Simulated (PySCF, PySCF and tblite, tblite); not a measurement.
# C7H12O3S: conformers and averaged spectra, part 2 of 4

PySCF and tblite. Atoms count from 0.

## (6) Shieldings, conformer 1: PBE0/6-31G*

Job settings and geometry (Å):

```
{"job": {"xc": "PBE0", "basis": "6-31G*", "kind": "nmr", "pop": true}, "charge": 0, "multiplicity": 1}
C      3.818978    -0.129469     0.198649
C      2.440487     0.314899     0.606055
O      2.169795     0.921326     1.607455
O      1.536555    -0.045005    -0.314366
C      0.171204     0.334498    -0.083842
C     -0.514557    -0.696407     0.812576
C     -1.962088    -0.308855     1.100640
C     -2.794425    -0.241126    -0.164719
S     -2.206046     1.151609    -1.234973
O     -2.860196     0.965135    -2.528457
C     -0.502118     0.446499    -1.436181
H      3.792227    -1.165514    -0.126646
H      4.153411     0.481209    -0.637217
H      4.503137    -0.007813     1.032358
H      0.172431     1.310493     0.421582
H      0.040591    -0.763383     1.749809
H     -0.474835    -1.672357     0.322773
H     -1.984941     0.663497     1.597840
H     -2.395461    -1.041841     1.784686
H     -3.839363    -0.027844     0.057662
H     -2.740026    -1.155567    -0.753372
H     -0.588103    -0.520569    -1.929182
H      0.045169     1.126975    -2.087912
```

Log:

```text
coarse grid: 19928 points
cycle   1  E = -896.8913884051  dE =  2.026e+00  |g| = 1.211e+00  |ddm| = 4.709e+00
cycle   2  E = -895.8575272712  dE =  1.034e+00  |g| = 2.542e+00  |ddm| = 4.914e+00
cycle   3  E = -897.1503136496  dE = -1.293e+00  |g| = 4.108e-01  |ddm| = 4.155e+00
cycle   4  E = -897.1846270982  dE = -3.431e-02  |g| = 1.338e-01  |ddm| = 6.155e-01
cycle   5  E = -897.1878953121  dE = -3.268e-03  |g| = 4.089e-02  |ddm| = 1.579e-01
cycle   6  E = -897.1882417085  dE = -3.464e-04  |g| = 1.145e-02  |ddm| = 4.017e-02
cycle   7  E = -897.1882641621  dE = -2.245e-05  |g| = 5.267e-03  |ddm| = 1.473e-02
cycle   8  E = -897.1882693878  dE = -5.226e-06  |g| = 1.073e-03  |ddm| = 4.731e-03
final grid: 188296 points
cycle   9  E = -897.0821918094  dE = -2.994e-05  |g| = 1.572e-02  |ddm| = 4.219e-02
cycle  10  E = -897.0821072491  dE =  8.456e-05  |g| = 2.534e-02  |ddm| = 4.302e-02
cycle  11  E = -897.0822458851  dE = -1.386e-04  |g| = 3.667e-03  |ddm| = 3.143e-02
cycle  12  E = -897.0822485956  dE = -2.710e-06  |g| = 4.907e-04  |ddm| = 4.496e-03
cycle  13  E = -897.0822486385  dE = -4.297e-08  |g| = 1.568e-04  |ddm| = 6.065e-04
cycle  14  E = -897.0822486432  dE = -4.632e-09  |g| = 5.659e-05  |ddm| = 2.039e-04
cycle  15  E = -897.0822486438  dE = -6.573e-10  |g| = 1.999e-05  |ddm| = 7.710e-05
converged SCF energy = -897.0822486438

GIAO shielding tensors (ppm)
atom      isotropic    diamagn.    paramagn.     s11        s22        s33       span
  0 C      175.180     251.952     -76.771    154.426    168.684    202.431     48.005
  1 C       35.962     243.636    -207.673    -54.541     71.858     90.571    145.112
  2 O      -62.850     401.990    -464.840   -331.066   -171.190    313.704    644.770
  3 O      130.664     400.357    -269.693    -23.424    203.975    211.441    234.866
  4 C      130.800     244.427    -113.627     95.505    128.618    168.275     72.770
  5 C      163.614     248.884     -85.270    152.400    167.287    171.156     18.757
  6 C      177.574     246.367     -68.793    168.630    177.423    186.670     18.040
  7 C      140.407     252.740    -112.332    110.900    140.060    170.261     59.361
  8 S      230.315    1048.544    -818.229     74.418    125.446    491.080    416.662
  9 O      286.822     387.999    -101.176     92.133    307.227    461.106    368.973
 10 C      136.094     254.178    -118.084    102.842    134.914    170.527     67.685
 11 H       30.488      29.654       0.834     26.336     30.601     34.526      8.190
 12 H       30.322      28.376       1.945     26.813     29.432     34.720      7.908
 13 H       30.694      27.053       3.640     26.582     29.245     36.255      9.672
 14 H       27.569      32.523      -4.955     24.104     28.234     30.369      6.265
 15 H       30.178      32.834      -2.656     24.993     30.691     34.851      9.858
 16 H       31.059      33.418      -2.359     27.603     30.280     35.295      7.692
 17 H       30.858      30.373       0.485     26.997     29.318     36.259      9.262
 18 H       30.512      29.813       0.700     24.881     28.870     37.786     12.906
 19 H       29.411      29.639      -0.229     25.982     28.096     34.154      8.172
 20 H       30.015      31.418      -1.403     27.709     28.615     33.722      6.012
 21 H       29.774      32.941      -3.167     27.941     28.750     32.630      4.689
 22 H       29.218      31.596      -2.378     25.929     28.908     32.818      6.889
```

It took 39 s on 1 thread of Arm Neoverse V1, shared host; peak memory 0.89 GiB.

This run: HOMO -6.48 eV, LUMO 0.48 eV; dipole 3.23 D.

## (7) Shieldings, conformer 2: PBE0/6-31G*

Job settings and geometry (Å):

```
{"job": {"xc": "PBE0", "basis": "6-31G*", "kind": "nmr", "pop": false}, "charge": 0, "multiplicity": 1}
C      3.836785     0.099945    -0.215017
C      2.488059     0.248559     0.435031
O      2.288878     0.677362     1.539394
O      1.518545    -0.183435    -0.382700
C      0.168949    -0.127449     0.103430
C     -0.611651    -1.239758    -0.589151
C     -2.054036    -1.300388    -0.094237
C     -2.809816    -0.022318    -0.399823
S     -2.106183     1.383057     0.584803
O     -2.690818     2.594467     0.013800
C     -0.421885     1.243116    -0.176234
H      3.788139     0.425319    -1.250005
H      4.572357     0.677845     0.335444
H      4.120036    -0.950491    -0.199312
H      0.193460    -0.290924     1.189859
H     -0.111745    -2.190350    -0.397282
H     -0.589901    -1.063782    -1.666490
H     -2.063093    -1.471628     0.984698
H     -2.556779    -2.145586    -0.569596
H     -3.856191    -0.099217    -0.106770
H     -2.759197     0.253818    -1.451786
H     -0.512956     1.438745    -1.244148
H      0.187639     2.022959     0.281139
```

Log:

```text
coarse grid: 19928 points
cycle   1  E = -896.8896925285  dE =  2.023e+00  |g| = 1.211e+00  |ddm| = 4.706e+00
cycle   2  E = -895.8518812025  dE =  1.038e+00  |g| = 2.544e+00  |ddm| = 4.895e+00
cycle   3  E = -897.1490579254  dE = -1.297e+00  |g| = 4.114e-01  |ddm| = 4.144e+00
cycle   4  E = -897.1834784362  dE = -3.442e-02  |g| = 1.342e-01  |ddm| = 6.145e-01
cycle   5  E = -897.1867654724  dE = -3.287e-03  |g| = 4.089e-02  |ddm| = 1.584e-01
cycle   6  E = -897.1871092541  dE = -3.438e-04  |g| = 1.165e-02  |ddm| = 4.003e-02
cycle   7  E = -897.1871326785  dE = -2.342e-05  |g| = 5.252e-03  |ddm| = 1.486e-02
cycle   8  E = -897.1871378957  dE = -5.217e-06  |g| = 1.076e-03  |ddm| = 4.720e-03
final grid: 188296 points
cycle   9  E = -897.0819237068  dE = -3.738e-05  |g| = 1.552e-02  |ddm| = 4.098e-02
cycle  10  E = -897.0818451914  dE =  7.852e-05  |g| = 2.467e-02  |ddm| = 4.089e-02
cycle  11  E = -897.0819766426  dE = -1.315e-04  |g| = 3.602e-03  |ddm| = 2.956e-02
cycle  12  E = -897.0819792412  dE = -2.599e-06  |g| = 5.143e-04  |ddm| = 4.458e-03
cycle  13  E = -897.0819792887  dE = -4.755e-08  |g| = 1.643e-04  |ddm| = 6.207e-04
cycle  14  E = -897.0819792937  dE = -5.033e-09  |g| = 5.893e-05  |ddm| = 2.204e-04
cycle  15  E = -897.0819792945  dE = -7.226e-10  |g| = 2.064e-05  |ddm| = 7.812e-05
converged SCF energy = -897.0819792945

GIAO shielding tensors (ppm)
atom      isotropic    diamagn.    paramagn.     s11        s22        s33       span
  0 C      175.217     251.967     -76.750    154.574    168.795    202.283     47.709
  1 C       36.133     243.606    -207.473    -54.365     72.519     90.246    144.611
  2 O      -62.772     401.789    -464.561   -331.444   -171.904    315.031    646.475
  3 O      130.440     400.152    -269.712    -23.497    194.905    219.912    243.409
  4 C      131.122     244.666    -113.544     98.664    126.375    168.327     69.664
  5 C      164.031     247.579     -83.548    157.941    163.981    170.171     12.230
  6 C      177.318     246.196     -68.878    169.208    176.405    186.341     17.133
  7 C      140.549     253.188    -112.639    111.258    140.136    170.254     58.996
  8 S      231.881    1048.971    -817.090     75.437    128.775    491.432    415.995
  9 O      288.771     388.871    -100.100     93.096    310.739    462.478    369.381
 10 C      136.079     255.219    -119.140     98.501    137.562    172.172     73.670
 11 H       30.498      29.557       0.942     26.273     30.736     34.487      8.214
 12 H       30.653      26.985       3.667     26.536     29.222     36.200      9.665
 13 H       30.342      28.397       1.945     26.943     29.290     34.794      7.851
 14 H       27.498      32.606      -5.108     24.339     27.894     30.260      5.921
 15 H       30.578      31.839      -1.261     25.727     29.859     36.147     10.420
 16 H       30.714      32.828      -2.114     27.336     29.789     35.016      7.680
 17 H       30.889      30.108       0.781     27.381     28.980     36.305      8.924
 18 H       30.443      29.447       0.996     24.833     28.751     37.743     12.910
 19 H       29.420      29.815      -0.395     26.046     28.073     34.141      8.095
 20 H       30.034      31.507      -1.473     27.678     28.730     33.693      6.015
 21 H       30.067      33.337      -3.270     28.242     29.223     32.736      4.493
 22 H       28.895      32.585      -3.691     25.255     30.050     31.379      6.124
```

Run time: 35 s. Hardware: 1 thread of Arm Neoverse V1, shared host; peak memory 0.9 GiB.

Key values: HOMO -6.42 eV, LUMO 0.47 eV; dipole 4.89 D.

## (8) Shieldings, conformer 3: PBE0/6-31G*

Job settings and geometry (Å):

```
{"job": {"xc": "PBE0", "basis": "6-31G*", "kind": "nmr", "pop": false}, "charge": 0, "multiplicity": 1}
C      3.111570    -0.532239    -0.542837
C      2.175058     0.535284    -0.056190
O      2.322992     1.721662    -0.196075
O      1.122127    -0.014092     0.556494
C      0.047900     0.841208     0.944350
C     -0.887686     0.006995     1.817735
C     -1.478775    -1.161893     1.033149
C     -2.373637    -0.690418    -0.093304
S     -1.367025     0.134120    -1.416146
O     -0.295049    -0.799989    -1.754689
C     -0.660633     1.418909    -0.275278
H      2.605660    -1.069776    -1.343455
H      4.026471    -0.083819    -0.916110
H      3.325679    -1.235488     0.256997
H      0.466808     1.679258     1.524304
H     -1.682129     0.650181     2.202243
H     -0.317058    -0.377061     2.664308
H     -2.042575    -1.807715     1.709956
H     -0.663786    -1.746758     0.600268
H     -3.118432     0.033568     0.231970
H     -2.870553    -1.529694    -0.578295
H      0.041243     2.003795    -0.869249
H     -1.492920     2.050946     0.026080
```

Log:

```text
coarse grid: 19928 points
cycle   1  E = -896.8952816608  dE =  2.045e+00  |g| = 1.203e+00  |ddm| = 4.692e+00
cycle   2  E = -895.9326702993  dE =  9.626e-01  |g| = 2.467e+00  |ddm| = 4.489e+00
cycle   3  E = -897.1564850475  dE = -1.224e+00  |g| = 3.851e-01  |ddm| = 3.781e+00
cycle   4  E = -897.1857288106  dE = -2.924e-02  |g| = 1.348e-01  |ddm| = 5.431e-01
cycle   5  E = -897.1888993646  dE = -3.171e-03  |g| = 4.951e-02  |ddm| = 1.565e-01
cycle   6  E = -897.1893538326  dE = -4.545e-04  |g| = 1.603e-02  |ddm| = 4.782e-02
cycle   7  E = -897.1894022756  dE = -4.844e-05  |g| = 4.688e-03  |ddm| = 1.731e-02
cycle   8  E = -897.1894066656  dE = -4.390e-06  |g| = 8.423e-04  |ddm| = 4.184e-03
final grid: 188296 points
cycle   9  E = -897.0827992007  dE = -3.018e-05  |g| = 1.470e-02  |ddm| = 3.643e-02
cycle  10  E = -897.0827352802  dE =  6.392e-05  |g| = 2.272e-02  |ddm| = 3.579e-02
cycle  11  E = -897.0828469600  dE = -1.117e-04  |g| = 3.089e-03  |ddm| = 2.435e-02
cycle  12  E = -897.0828488880  dE = -1.928e-06  |g| = 4.917e-04  |ddm| = 3.654e-03
cycle  13  E = -897.0828489324  dE = -4.446e-08  |g| = 1.412e-04  |ddm| = 5.856e-04
cycle  14  E = -897.0828489360  dE = -3.533e-09  |g| = 5.245e-05  |ddm| = 1.811e-04
cycle  15  E = -897.0828489365  dE = -5.407e-10  |g| = 1.952e-05  |ddm| = 7.081e-05
converged SCF energy = -897.0828489365

GIAO shielding tensors (ppm)
atom      isotropic    diamagn.    paramagn.     s11        s22        s33       span
  0 C      174.619     253.240     -78.621    154.071    167.253    202.533     48.463
  1 C       34.086     244.532    -210.445    -56.002     67.102     91.160    147.162
  2 O      -63.614     400.838    -464.452   -330.198   -171.737    311.093    641.291
  3 O      143.563     400.896    -257.333    -15.611    212.744    233.556    249.166
  4 C      129.957     239.429    -109.472    104.784    122.903    162.185     57.402
  5 C      164.217     245.861     -81.644    156.174    163.269    173.209     17.034
  6 C      183.138     246.317     -63.179    171.595    181.226    196.593     24.998
  7 C      146.274     254.719    -108.445    125.864    144.199    168.760     42.896
  8 S      252.733    1051.772    -799.040     73.646    162.849    521.703    448.057
  9 O      308.972     399.191     -90.219     95.752    326.865    504.300    408.548
 10 C      150.539     257.664    -107.126    125.828    151.160    174.627     48.799
 11 H       29.873      30.095      -0.222     25.667     30.935     33.018      7.352
 12 H       30.805      27.919       2.886     26.677     29.102     36.637      9.961
 13 H       30.437      29.735       0.702     26.377     30.223     34.712      8.335
 14 H       27.167      30.819      -3.652     23.827     26.279     31.395      7.569
 15 H       30.736      31.624      -0.888     27.301     28.824     36.085      8.784
 16 H       30.288      30.552      -0.264     26.240     28.247     36.377     10.136
 17 H       30.802      30.402       0.400     25.067     28.886     38.454     13.387
 18 H       28.882      30.670      -1.788     26.110     27.801     32.734      6.624
 19 H       30.362      31.918      -1.556     27.506     28.589     34.991      7.485
 20 H       29.701      30.390      -0.689     25.634     27.757     35.710     10.076
 21 H       28.568      32.636      -4.068     23.849     29.683     32.173      8.324
 22 H       30.885      32.772      -1.888     27.927     29.242     35.485      7.557
```

Run time: 38 s. Hardware: 1 thread of Arm Neoverse V1, shared host; peak memory 0.91 GiB.

In short: HOMO -6.30 eV, LUMO 0.81 eV; dipole 3.79 D.

## (9) Shieldings, conformer 4: PBE0/6-31G*

Job settings and geometry (Å):

```
{"job": {"xc": "PBE0", "basis": "6-31G*", "kind": "nmr", "pop": false}, "charge": 0, "multiplicity": 1}
C      3.700793    -0.354231     0.443655
C      2.201841    -0.484980     0.501583
O      1.607536    -1.311957     1.139962
O      1.624257     0.457908    -0.252230
C      0.190442     0.526269    -0.335459
C     -0.440266     0.862930     1.016251
C     -1.933121     1.145619     0.870522
C     -2.687427    -0.061086     0.347142
S     -2.165913    -0.417296    -1.393849
O     -2.736754    -1.719386    -1.730140
C     -0.401609    -0.739965    -0.928826
H      4.159503    -1.239605     0.872301
H      4.021664    -0.215876    -0.584704
H      4.000728     0.521424     1.015333
H      0.029055     1.358881    -1.032396
H      0.064593     1.738798     1.429295
H     -0.285288     0.027456     1.700862
H     -2.083915     1.985911     0.188051
H     -2.334330     1.432361     1.845022
H     -3.760300     0.124397     0.309662
H     -2.503654    -0.957208     0.937375
H     -0.374562    -1.576277    -0.232364
H      0.119324    -1.019449    -1.845284
```

Log:

```text
coarse grid: 19928 points
cycle   1  E = -896.8882729616  dE =  2.032e+00  |g| = 1.210e+00  |ddm| = 4.716e+00
cycle   2  E = -895.8332902322  dE =  1.055e+00  |g| = 2.560e+00  |ddm| = 4.953e+00
cycle   3  E = -897.1468119453  dE = -1.314e+00  |g| = 4.105e-01  |ddm| = 4.204e+00
cycle   4  E = -897.1810097762  dE = -3.420e-02  |g| = 1.336e-01  |ddm| = 6.117e-01
cycle   5  E = -897.1842227274  dE = -3.213e-03  |g| = 4.215e-02  |ddm| = 1.576e-01
cycle   6  E = -897.1845834557  dE = -3.607e-04  |g| = 1.272e-02  |ddm| = 4.277e-02
cycle   7  E = -897.1846117727  dE = -2.832e-05  |g| = 5.163e-03  |ddm| = 1.520e-02
cycle   8  E = -897.1846166936  dE = -4.921e-06  |g| = 1.087e-03  |ddm| = 4.516e-03
final grid: 188296 points
cycle   9  E = -897.0787977330  dE = -3.044e-05  |g| = 1.591e-02  |ddm| = 3.898e-02
cycle  10  E = -897.0787114762  dE =  8.626e-05  |g| = 2.561e-02  |ddm| = 4.332e-02
cycle  11  E = -897.0788534477  dE = -1.420e-04  |g| = 3.641e-03  |ddm| = 3.130e-02
cycle  12  E = -897.0788561217  dE = -2.674e-06  |g| = 5.096e-04  |ddm| = 4.573e-03
cycle  13  E = -897.0788561681  dE = -4.640e-08  |g| = 1.607e-04  |ddm| = 6.110e-04
cycle  14  E = -897.0788561730  dE = -4.922e-09  |g| = 5.453e-05  |ddm| = 2.116e-04
cycle  15  E = -897.0788561736  dE = -6.041e-10  |g| = 1.931e-05  |ddm| = 7.104e-05
converged SCF energy = -897.0788561736

GIAO shielding tensors (ppm)
atom      isotropic    diamagn.    paramagn.     s11        s22        s33       span
  0 C      174.452     252.122     -77.670    152.877    168.005    202.475     49.598
  1 C       35.082     244.602    -209.519    -54.485     71.616     88.115    142.599
  2 O      -74.676     403.529    -478.205   -343.974   -172.204    292.151    636.125
  3 O      131.996     399.176    -267.179     -5.610    173.142    228.456    234.067
  4 C      125.735     243.023    -117.288     93.937    115.704    167.565     73.628
  5 C      166.232     248.783     -82.551    157.272    168.967    172.458     15.186
  6 C      176.979     245.808     -68.829    169.429    175.183    186.326     16.897
  7 C      141.037     253.412    -112.375    112.934    139.926    170.251     57.317
  8 S      228.056    1049.356    -821.300     74.166    121.673    488.329    414.163
  9 O      287.449     389.414    -101.964     91.874    307.187    463.286    371.412
 10 C      137.807     255.906    -118.099    106.753    135.168    171.501     64.749
 11 H       30.743      27.483       3.260     26.707     29.405     36.116      9.409
 12 H       30.485      29.151       1.334     26.459     30.295     34.700      8.241
 13 H       30.378      28.508       1.870     27.006     29.424     34.704      7.697
 14 H       28.457      31.556      -3.098     24.791     29.603     30.978      6.186
 15 H       30.666      32.117      -1.451     25.638     30.247     36.112     10.475
 16 H       29.420      33.153      -3.733     24.700     29.895     33.665      8.965
 17 H       31.082      30.119       0.963     27.250     29.332     36.665      9.414
 18 H       30.480      29.465       1.015     24.961     28.775     37.704     12.743
 19 H       29.504      29.884      -0.380     26.046     28.137     34.330      8.284
 20 H       29.872      31.633      -1.761     27.485     28.664     33.468      5.982
 21 H       28.417      33.527      -5.111     25.343     29.067     30.840      5.497
 22 H       29.267      32.222      -2.955     25.947     29.276     32.578      6.631
```

Wall time 35 s (1 thread of Arm Neoverse V1, shared host); peak memory 0.89 GiB.

Key values: HOMO -6.38 eV, LUMO 0.40 eV; dipole 4.66 D.

(Part 2 of 4 ends here.)
